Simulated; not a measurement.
**NbSnH5: one candidate of a structure search**

Where does this trial cell of NbSnH5 go when cell and atoms are let free?

Computed with an electronic-structure code (DFT PBE, scalar-relativistic, plane waves, PAW, unless a step's input says otherwise).

1 further run of the same task is left out (it didn't finish).

### Step 1. The structure to begin with

Symmetry: P-62m, No. 189, hexagonal system. The conventional cell has a = 4.145 Å, b = 4.145 Å, c = 5.809 Å, α = 90.00°, β = 90.00°, γ = 120.00°. Nb (site symmetry -62m) is surrounded by 3 H at 1.84 Å. Around Sn (site symmetry -62m) lie 2 Nb at 2.90 Å. H (site symmetry m2m) is surrounded by 2 H at 1.22 Å and 1 Nb at 1.84 Å. H (site symmetry -6) is surrounded by 3 H at 1.22 Å.

Coordinates:

```xyz
7
Lattice="4.1447 0.0000 0.0000 -2.0723 3.5894 0.0000 0.0000 0.0000 5.8085" Properties=species:S:1:pos:R:3 pbc="T T T"
Nb    0.0000    0.0000    2.9043
Sn    0.0000    0.0000    0.0000
H     1.8350    0.0000    2.9043
H    -0.9175    1.5892    2.9043
H     1.1548    2.0002    2.9043
H     0.0000    2.3929    2.9043
H     2.0723    1.1965    2.9043
```

A structure generator made this guess: random cell by space group and Wyckoff sites (P-62m, No. 189). Its size is a rough estimate.

### Step 2. A first look at the guess

The input, input.yaml:

```yaml
crystal:
  lattice:
    - [4.14469125, 0.0, 0.0]
    - [-2.07234563, 3.58940792, 0.0]
    - [0.0, 0.0, 5.80852204]
  atoms:
    - { symbol: Nb, position: [0.0, 0.0, 0.5] }
    - { symbol: Sn, position: [0.0, 0.0, 0.0] }
    - { symbol: H, position: [0.44274184, 0.0, 0.5] }
    - { symbol: H, position: [0.0, 0.44274184, 0.5] }
    - { symbol: H, position: [0.55725816, 0.55725816, 0.5] }
    - { symbol: H, position: [0.33333333, 0.66666667, 0.5] }
    - { symbol: H, position: [0.66666667, 0.33333333, 0.5] }
basis:
  ecutwfc: 420
kpoints:
  mp_grid: { grid: [6, 6, 4] }
hamiltonian:
  xc: pbe
scf:
  occupations: { method: gaussian, width: 0.1 }
  lower_state_search: "off"
output:
  forces: true
  stress: true
  eigenvalues: true
```

Launch:

```console
$ dft run input.yaml --threads 1 --pin off --max-ram 2560MiB --backend cpu --events-out ev --progress --plain --runs-dir out
```

The log of the run (excerpt; [...] marks lines left out):

```text
[...]
SCF converged after 8 iterations
Free energy (F): -10650.814621 eV
[...]
E sigma→0 (E₀):  -10650.798672 eV
Entropy (-TS):   -0.031898 eV (-4.557 meV/atom)
Fermi energy:    6.693581 eV
[...]
--- Forces (eV/Å), atoms counted from 1 ---
  atom   1  Nb     0.00000000    -0.00000000    -0.00000000
  atom   2  Sn     0.00000000    -0.00000000     0.00000000
  atom   3  H      0.96514032     0.00000000    -0.00000000
  atom   4  H     -0.48257016     0.83583604     0.00000000
  atom   5  H     -0.48257016    -0.83583604     0.00000000
  atom   6  H     -0.00000000     0.00000000     0.00000000
  atom   7  H      0.00000000     0.00000000     0.00000000
[...]
--- Stress (GPa, compression-positive) ---
       -0.602422      -0.000000       0.000000
       -0.000000      -0.602422      -0.000000
        0.000000      -0.000000     -10.183192
  P = ⅓ Tr σ = -3.7960 GPa (-37.960 kbar)
--- Band table (eV; the first three rows and the last of 21) ---
  k-point 0: bands = ["-48.6028", "-24.8617", "-24.8617", "-24.4304", "-14.5897", "-14.5897", "-14.4472", "-14.4377", "-14.4377", "-5.2540", "-0.6943", "1.7931", "1.7931", "3.5821", "5.1717", "7.2185", "7.2185", "8.3877", "9.6701", "9.6701", "12.5361", "12.5361", "13.3519"]
[...]
```

It took 7.7 s on 1 thread of Intel Xeon at 2.50GHz (Skylake/Cascade Lake), shared host; peak memory 0.35 GiB.

The probe gives pressure -3.8 GPa, largest force 0.97 eV/Å, gap on this mesh none (metal). A guess like this is first relaxed loosely on the coarse mesh.

(Part 1 of 3 ends here.)
